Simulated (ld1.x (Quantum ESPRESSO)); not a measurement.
# Pseudopotential generation for Eu: PAW, BLYP

Task: generate the file, and judge it by its errors in other configurations, its logarithmic derivatives, its ghosts and its cutoff.

Program: ld1.x (Quantum ESPRESSO) 7.5. Reference atom: BLYP, scalar-relativistic, spherical and spin-unpolarised. All values are calculated.

### Step 1. The design

Typed settings, in words:

| Item | Value |
| --- | --- |
| element | europium (Eu, Z = 63) |
| type | PAW |
| frozen core | [Kr] 4d10 |
| valence charge | 17 |
| reference configuration | 4f7 5s2 5p6 5d0 6s2 6p0 |
| partial waves | 5s (bound): rcut 2.35, rcutus 2.70 bohr; 6s (bound): rcut 2.35, rcutus 2.70 bohr; 5p (bound): rcut 2.15, rcutus 2.45 bohr; 6p (bound, empty): rcut 2.15, rcutus 2.45 bohr; 5d (bound, empty): rcut 2.80, rcutus 3.25 bohr; 5d channel at 0.45 Ry: rcut 2.80, rcutus 3.25 bohr; 4f (bound): rcut 0.60, rcutus 0.75 bohr; 4f channel at 0.4 Ry: rcut 0.60, rcutus 0.75 bohr |
| local potential | all-electron potential smoothed inside 2.90 bohr (lloc = -1) |
| core correction | a·sin(br)/r model core inside 0.40 bohr |
| augmentation charge | BESSEL, radius 0.70 bohr |

The outer shells as boxes (Hund's rule for the drawing; the calculation is spin-unpolarised):

```
[Kr] core
4d [↑↓][↑↓][↑↓][↑↓][↑↓]
4f [↑ ][↑ ][↑ ][↑ ][↑ ][↑ ][↑ ]
5s [↑↓]
5p [↑↓][↑↓][↑↓]
5d [  ][  ][  ][  ][  ]
6s [↑↓]
6p [  ][  ][  ]
```

The nodes and maxima of the atom's own shells, from an earlier all-electron run, set the scale for the radii.

All-electron outer shells of the reference configuration (BLYP, scalar-relativistic, ld1.x):

| shell | level (eV) | outermost node (bohr) | outermost maximum (bohr) |
| --- | --- | --- | --- |
| 4p | -257.96 | 0.30 | 0.55 |
| 4d | -134.53 | 0.27 | 0.57 |
| 5s | -44.43 | 0.67 | 1.23 |
| 5p | -23.52 | 0.72 | 1.41 |
| 6s | -3.49 | 1.67 | 3.56 |
| 4f | -2.49 | – | 0.59 |
| 5d | -1.42 | 0.82 | 2.19 |
| 6p | -1.05 | 2.02 | 4.99 |

### Step 2. Generation

The input, Eu.in:

```
 &input
   title='Eu', zed=63., rel=1, dft='BLYP', iswitch=3,
   config='[Xe] 4f7 5d0 6s2 6p0',
   nld=4, rlderiv=3.55, eminld=-5.0, emaxld=5.0, deld=0.02
 /
 &inputp
   pseudotype=3, lpaw=.true., tm=.true., lloc=-1, rcloc=2.90,
   nlcc=.true., rcore=0.40,
   which_augfun='BESSEL', rmatch_augfun=0.70,
   file_pseudopw='Eu.UPF', file_wfcaegen='ae.wfc', file_wfcncgen='nc.wfc', file_beta='beta', file_chi='chi', file_wfcusgen='us.wfc'
 /
8
5S  1  0   2.00   0.00  2.35  2.70  0.0
6S  2  0   2.00   0.00  2.35  2.70  0.0
5P  2  1   6.00   0.00  2.15  2.45  0.0
6P  3  1   0.00   0.00  2.15  2.45  0.0
5D  3  2   0.00   0.00  2.80  3.25  0.0
5D  3  2   0.00   0.45  2.80  3.25  0.0
4F  4  3   7.00   0.00  0.60  0.75  0.0
4F  4  3   0.00   0.40  0.60  0.75  0.0
 &test
   configts(1)='4f7 5s2 5p6 5d0 6s2 6p0'
 /
```

The run is started by

```console
$ ld1.x < Eu.in > Eu.out
```

Output in Eu.out (without the banner and most projector matrices):

```text
     Program LD1 v.7.5
     --------------------------- All-electron run ----------------------------

     Eu
     scalar relativistic calculation

     atomic number is 63.00
     dft =BLYP   lsd =0 sic =0 latt =0  beta=0.20 tr2=1.0E-14
     Exchange-correlation= BLYP
                           (   1   3   1   3   0   0   0)
     mesh =1261 r(mesh) = 100.16965 a.u. xmin = -7.00 dx = 0.01250
     1 Ry =  13.60569312 eV, c = 137.03599908

     n l     nl                  e(Ry)          e(Ha)          e(eV)
     1 0     1S 1( 2.00)     -3555.6559     -1777.8280    -48377.1636
     2 0     2S 1( 2.00)      -583.8730      -291.9365     -7943.9965
     2 1     2P 1( 6.00)      -520.2065      -260.1033     -7077.7703
     3 0     3S 1( 2.00)      -128.4539       -64.2270     -1747.7045
     3 1     3P 1( 6.00)      -108.6456       -54.3228     -1478.1990
     4 0     4S 1( 2.00)       -25.4749       -12.7375      -346.6043
     4 1     4P 1( 6.00)       -18.9598        -9.4799      -257.9614
     3 2     3D 1(10.00)       -82.1668       -41.0834     -1117.9367
     5 0     5S 1( 2.00)        -3.2653        -1.6326       -44.4264
     5 1     5P 1( 6.00)        -1.7290        -0.8645       -23.5241
     4 2     4D 1(10.00)        -9.8881        -4.9440      -134.5342
     4 3     4F 1( 7.00)        -0.1828        -0.0914        -2.4873
     5 2     5D 1( 0.00)        -0.1043        -0.0521        -1.4189
     6 0     6S 1( 2.00)        -0.2568        -0.1284        -3.4934
     6 1     6P 1( 0.00)        -0.0774        -0.0387        -1.0526

     final scf error:  5.6E-15 reached in  28 iterations

     Etot =  -21689.749728 Ry,  -10844.874864 Ha, -295104.078719 eV

     Ekin =   23239.786747 Ry,   11619.893374 Ha,  316193.406728 eV
     Encl =  -52868.073305 Ry,  -26434.036652 Ha, -719306.781386 eV
     Eh   =    8424.131446 Ry,    4212.065723 Ha,  114616.147286 eV
     Exc  =    -485.594617 Ry,    -242.797309 Ha,   -6606.851347 eV

     normalization and overlap integrals

     s(1S/1S) =  1.000000  <r> =   0.0223  <r2> =    0.0007  r(max) =   0.0142
     s(2S/2S) =  1.000000  <r> =   0.0951  <r2> =    0.0107  r(max) =   0.0806
     s(2P/2P) =  1.000000  <r> =   0.0839  <r2> =    0.0086  r(max) =   0.0652
     s(3S/3S) =  1.000000  <r> =   0.2496  <r2> =    0.0712  r(max) =   0.2275
     s(3P/3P) =  1.000000  <r> =   0.2480  <r2> =    0.0713  r(max) =   0.2247
     s(4S/4S) =  1.000000  <r> =   0.5660  <r2> =    0.3616  r(max) =   0.5256
     s(4P/4P) =  1.000000  <r> =   0.5994  <r2> =    0.4087  r(max) =   0.5526
     s(3D/3D) =  1.000000  <r> =   0.2259  <r2> =    0.0600  r(max) =   0.1839
     s(5S/5S) =  1.000000  <r> =   1.3804  <r2> =    2.1468  r(max) =   1.2298
     s(5P/5P) =  1.000000  <r> =   1.6332  <r2> =    3.0410  r(max) =   1.4111
     s(4D/4D) =  1.000000  <r> =   0.6542  <r2> =    0.4968  r(max) =   0.5737
     s(4F/4F) =  1.000001  <r> =   0.9800  <r2> =    1.3592  r(max) =   0.5882
     s(5D/5D) =  1.000000  <r> =   3.3854  <r2> =   14.6442  r(max) =   2.1855
     s(6S/6S) =  1.000000  <r> =   4.2464  <r2> =   20.5854  r(max) =   3.5586
     s(6P/6P) =  1.000000  <r> =   6.2257  <r2> =   45.1186  r(max) =   4.9872

     ------------------------ End of All-electron run ------------------------

     --------------------- Generating PAW atomic setup --------------------

      Generating local potential from pseudized AE potential:
      Matching radius rcloc =   2.9000

      Local pseudo, rcloc= 2.877 Estimated cut-off energy=     2.98 Ry

      Computing core charge for nlcc:

       r > 0.40 : true rho core
       r < 0.40 : rho core = a sin(br)/r    a=  87.54  b=   4.70

      Integrated core pseudo-charge :  22.80
      Wfc-us  5S rcutus= 2.669  Estimated cut-off energy=     8.08 Ry
      Wfc-us  6S rcutus= 2.669  Estimated cut-off energy=    16.50 Ry
      Wfc-us  5P rcutus= 2.477  Estimated cut-off energy=    13.79 Ry
      Wfc-us  6P rcutus= 2.477  Estimated cut-off energy=    25.14 Ry
      Wfc-us  5D rcutus= 3.260  Estimated cut-off energy=    10.71 Ry
      Wfc-us  5D rcutus= 3.260  Estimated cut-off energy=    15.30 Ry
      Wfc-us  4F rcutus= 0.746  Estimated cut-off energy=   276.93 Ry
      Wfc-us  4F rcutus= 0.746  Estimated cut-off energy=   278.66 Ry

     Required augmentation: BESSEL   radius:    0.700000
     Suggested rho cutoff for augmentation: 314.85 Ry

     Estimated PAW energy = -643.598024 Ryd

     The PAW screened D coefficients
    -0.96663     0.87209     0.00000     0.00000     0.00000     0.00000
     0.00000     0.00000
     0.87209     0.40894     0.00000     0.00000     0.00000     0.00000
     0.00000     0.00000
     0.00000     0.00000    -1.05697    -0.14355     0.00000     0.00000
     0.00000     0.00000
     0.00000     0.00000    -0.14355    -0.11192     0.00000     0.00000
     0.00000     0.00000
     0.00000     0.00000     0.00000     0.00000    -0.14876    -0.10179
     0.00000     0.00000
     0.00000     0.00000     0.00000     0.00000    -0.10179    -0.07557
     0.00000     0.00000
     0.00000     0.00000     0.00000     0.00000     0.00000     0.00000
   -20.02277   -14.72004
     0.00000     0.00000     0.00000     0.00000     0.00000     0.00000
   -14.72004   -10.92280

     The PAW descreened D coefficients (US)
    -0.00584    -2.15995     0.00000     0.00000     0.00000     0.00000
     0.00000     0.00000
    -2.15995    -2.39496     0.00000     0.00000     0.00000     0.00000
     0.00000     0.00000
     0.00000     0.00000    -0.38325    -0.91419     0.00000     0.00000
     0.00000     0.00000
     0.00000     0.00000    -0.91419    -0.57796     0.00000     0.00000
     0.00000     0.00000
     0.00000     0.00000     0.00000     0.00000     1.21790     0.95212
     0.00000     0.00000
     0.00000     0.00000     0.00000     0.00000     0.95212     0.73686
     0.00000     0.00000
     0.00000     0.00000     0.00000     0.00000     0.00000     0.00000
   -19.45074   -14.29302
     0.00000     0.00000     0.00000     0.00000     0.00000     0.00000
   -14.29302   -10.60025

     ------------------- End of pseudopotential generation -------------------

     [... the all-electron block is printed once more ...]


     Computing logarithmic derivative in   3.53649
     Computing logarithmic derivative in   3.53649
     Computing the partial wave expansion
     R is outside the sphere for l=    0 j= 0.00
     R is outside the sphere for l=    0 j= 0.00
     R is outside the sphere for l=    1 j= 0.00
     R is outside the sphere for l=    1 j= 0.00
     R is outside the sphere for l=    2 j= 0.00
     R is outside the sphere for l=    2 j= 0.00
     R is outside the sphere for l=    3 j= 0.00
     R is outside the sphere for l=    3 j= 0.00

     ---------------------- Testing the pseudopotential ----------------------

     Eu
     scalar relativistic calculation

     atomic number is 63.00   valence charge is 17.00
     dft = SLA  LYP  B88  BLYP   lsd =0 sic =0 latt =0  beta=0.20 tr2=1.0E-14
     mesh =1261 r(mesh) = 100.16965 xmin = -7.00 dx = 0.01250

     n l     nl             e AE (Ry)        e PS (Ry)    De AE-PS (Ry)
     4 3     4F   1( 7.00)       -0.18281       -0.18299        0.00018
     1 0     5S   1( 2.00)       -3.26528       -3.26543        0.00015
     2 1     5P   1( 6.00)       -1.72899       -1.72912        0.00012
     3 2     5D   1( 0.00)       -0.10429       -0.10437        0.00008
     2 0     6S   1( 2.00)       -0.25676       -0.25678        0.00002
     3 1     6P   1( 0.00)       -0.07737       -0.07739        0.00003

     eps = 2.3E-15  iter = 19

     Etot =  -21689.749728 Ry,  -10844.874864 Ha, -295104.078719 eV
     Etotps =  -643.598030 Ry,    -321.799015 Ha,   -8756.597295 eV

     Ekin =     369.736727 Ry,     184.868364 Ha,    5030.524449 eV
     Encl =    -704.903970 Ry,    -352.451985 Ha,   -9590.707092 eV
     Ehrt =     177.163511 Ry,      88.581755 Ha,    2410.432360 eV
     Ecxc =    -485.594299 Ry,    -242.797149 Ha,   -6606.847013 eV
     (Ecc =     -74.900497 Ry,     -37.450248 Ha,   -1019.073172 eV)

     ---------------------- End of pseudopotential test ----------------------
```

It took 3.2 s on 1 thread, shared host. This counts the later configuration tests of the new file too.

Partial waves on a coarse radial grid (AE all-electron, PS pseudo):

```csv
r (bohr),5d AE,5d PS
0.163,0.1367,0.0008
0.325,-0.0985,0.0060
0.488,-0.2216,0.0196
0.650,-0.1518,0.0442
0.813,-0.0036,0.0810
0.975,0.1485,0.1292
1.138,0.2783,0.1870
1.300,0.3777,0.2504
1.463,0.4500,0.3159
1.625,0.4988,0.3779
1.788,0.5299,0.4333
1.950,0.5471,0.4780
2.113,0.5542,0.5106
2.275,0.5540,0.5303
2.438,0.5484,0.5382
2.600,0.5391,0.5362
2.763,0.5269,0.5269
2.925,0.5130,0.5135
3.088,0.4978,0.4979
3.250,0.4818,0.4818
3.413,0.4653,0.4653
3.575,0.4487,0.4487
3.738,0.4320,0.4320
3.900,0.4154,0.4154
4.063,0.3989,0.3989
4.225,0.3828,0.3828
```

### Step 3. Transferability test

The input, Eu.test.in:

```
 &input
   title='Eu', zed=63., rel=1, dft='BLYP', iswitch=2,
   config='[Xe] 4f7 5d0 6s2 6p0'
 /
 &test
   file_pseudo='Eu.UPF', nconf=8,
   configts(1)='4f7 5s2 5p6 5d0 6s2 6p0',
   configts(2)='4f7 5s2 5p6 5d0 6s1 6p0',
   configts(3)='4f7 5s2 5p6 5d0 6s0 6p0',
   configts(4)='4f6 5s2 5p6 5d0 6s0 6p0',
   configts(5)='4f7 5s2 5p6 5d0.5 6s1.5 6p0',
   configts(6)='4f7 5s2 5p6 5d0 6s1 6p1',
   configts(7)='4f8 5s2 5p6 5d0 6s0 6p0',
   configts(8)='4f7 5s2 5p5 5d0 6s2 6p0'
 /
```

The run is started by

```console
$ ld1.x < Eu.test.in > Eu.test.out
```

Eu.test.out, the pseudopotential blocks:

```text
     ---------------------- Testing the pseudopotential ----------------------

     Eu
     scalar relativistic calculation

     atomic number is 63.00   valence charge is 17.00
     dft =SLA  LYP  B88  BLYP   lsd =0 sic =0 latt =0  beta=0.20 tr2=1.0E-14
     mesh =1261 r(mesh) = 100.16965 xmin = -7.00 dx = 0.01250

     n l     nl             e AE (Ry)        e PS (Ry)    De AE-PS (Ry)
     4 3     4F   1( 7.00)       -0.18281       -0.18299        0.00018
     1 0     5S   1( 2.00)       -3.26528       -3.26543        0.00015
     2 1     5P   1( 6.00)       -1.72899       -1.72912        0.00012
     3 2     5D   1( 0.00)       -0.10429       -0.10437        0.00008
     2 0     6S   1( 2.00)       -0.25676       -0.25678        0.00002
     3 1     6P   1( 0.00)       -0.07737       -0.07739        0.00003

     eps = 6.7E-15  iter = 16

     Etot =  -21689.749728 Ry,  -10844.874864 Ha, -295104.078714 eV
     Etotps =  -643.598028 Ry,    -321.799014 Ha,   -8756.597258 eV

     Ekin =     369.736731 Ry,     184.868365 Ha,    5030.524495 eV
     Encl =    -704.903969 Ry,    -352.451985 Ha,   -9590.707088 eV
     Ehrt =     177.163510 Ry,      88.581755 Ha,    2410.432346 eV
     Ecxc =    -485.594299 Ry,    -242.797149 Ha,   -6606.847011 eV
     (Ecc =     -74.900497 Ry,     -37.450248 Ha,   -1019.073172 eV)

     ---------------------- End of pseudopotential test ----------------------
```

7 tests gave no usable energy difference (4f7 5s2 5p6 5d0 6s1 6p0; 4f7 5s2 5p6 5d0 6s0 6p0; 4f6 5s2 5p6 5d0 6s0 6p0; 4f7 5s2 5p6 5d0.5 6s1.5 6p0; others); the test run stopped with "negative rho".

### Step 4. Logarithmic derivatives

Taken from the files of the generation run. The phase is arctan(r·u′/u) with u = r·R, unwrapped, with energies in Ry. A pole is an energy at which the radial function vanishes at the test radius. The pseudo phase is shifted by a multiple of π to meet the all-electron one at the reference energy. Levels narrower than the energy grid can be missing from the poles. Left out: s, where the overlap operator is not positive , so their phases aren't trusted. The last column is the largest difference on the grid between −1 and +1 Ry.

| channel | radius (bohr) | reference (Ry) | poles AE | poles PS | window around the reference with phases within 0.05 rad (Ry) | largest difference near zero (rad) |
| --- | --- | --- | --- | --- | --- | --- |
| p | 3.54 | -0.08 | -1.68, 2.08 | -1.68, 2.03 | below 3.2 | 0.003 |
| d | 3.54 | -0.10 | 0.32, 3.83 | 0.32, 3.83 | the whole range | 0.000 |
| f | 3.54 | -0.18 | -0.16, 2.43 | -0.16, 2.44 | below 3.7 | 0.001 |

Phases (rad) along the scan:

```
E (Ry)    p AE    p PS    f AE    f PS
 -5.00   1.438   1.438   1.450   1.450
 -4.48   1.429   1.429   1.444   1.444
 -3.96   1.419   1.419   1.437   1.437
 -3.44   1.405   1.405   1.428   1.428
 -2.92   1.386   1.386   1.418   1.418
 -2.40   1.354   1.354   1.405   1.405
 -1.88   1.189   1.188   1.387   1.387
 -1.36  -1.774  -1.774   1.364   1.364
 -0.84  -1.869  -1.869   1.327   1.327
 -0.32  -2.032  -2.032   1.226   1.226
  0.20  -2.664  -2.664  -1.938  -1.938
  0.72  -4.168  -4.171  -2.270  -2.270
  1.24  -4.541  -4.544  -3.797  -3.796
  1.76  -4.665  -4.670  -4.506  -4.504
  2.28  -4.737  -4.746  -4.681  -4.679
  2.80  -4.797  -4.818  -4.783  -4.778
  3.32  -4.871  -4.935  -4.899  -4.884
  3.84  -5.010  -5.437  -5.213  -5.120
  4.36  -5.566  -7.439  -7.080  -6.621
  4.88  -7.271  -7.719  -7.632  -7.555
```

### Step 5. Plane-wave convergence, by spherical Bessel functions

A separate test, outside the generator: the pseudo-atom's Hamiltonian at the reference potential is diagonalised in spherical Bessel functions j_l(qr) that vanish at 20 bohr, with q² up to the cutoff.

No cutoffs are read. The overlap operator is not positive in s (lowest eigenvalue -0.740), so the test is not defined there. The ghost test is not conclusive.

### Step 6. What came out

```
                                                quantity                        value
                                                 cutoffs               not determined
                                            bound ghosts               not determined
                                     configuration tests  no usable energy difference
largest phase difference near zero energy, channels read                    0.003 rad
         lowest eigenvalue of the overlap (Bessel basis)                   -0.740 (s)
```

The overlap operator is not positive definite in s, so a plane-wave run would break down once the basis is large enough. The test run broke off, so later configurations gave nothing; no test gave an energy difference. No cutoffs are read. Ghosts could not be judged. Near zero energy the phases of the channels with partial waves that could be evaluated agree within 0.003 rad. These are tests on the free atom; a crystal test is still owed.
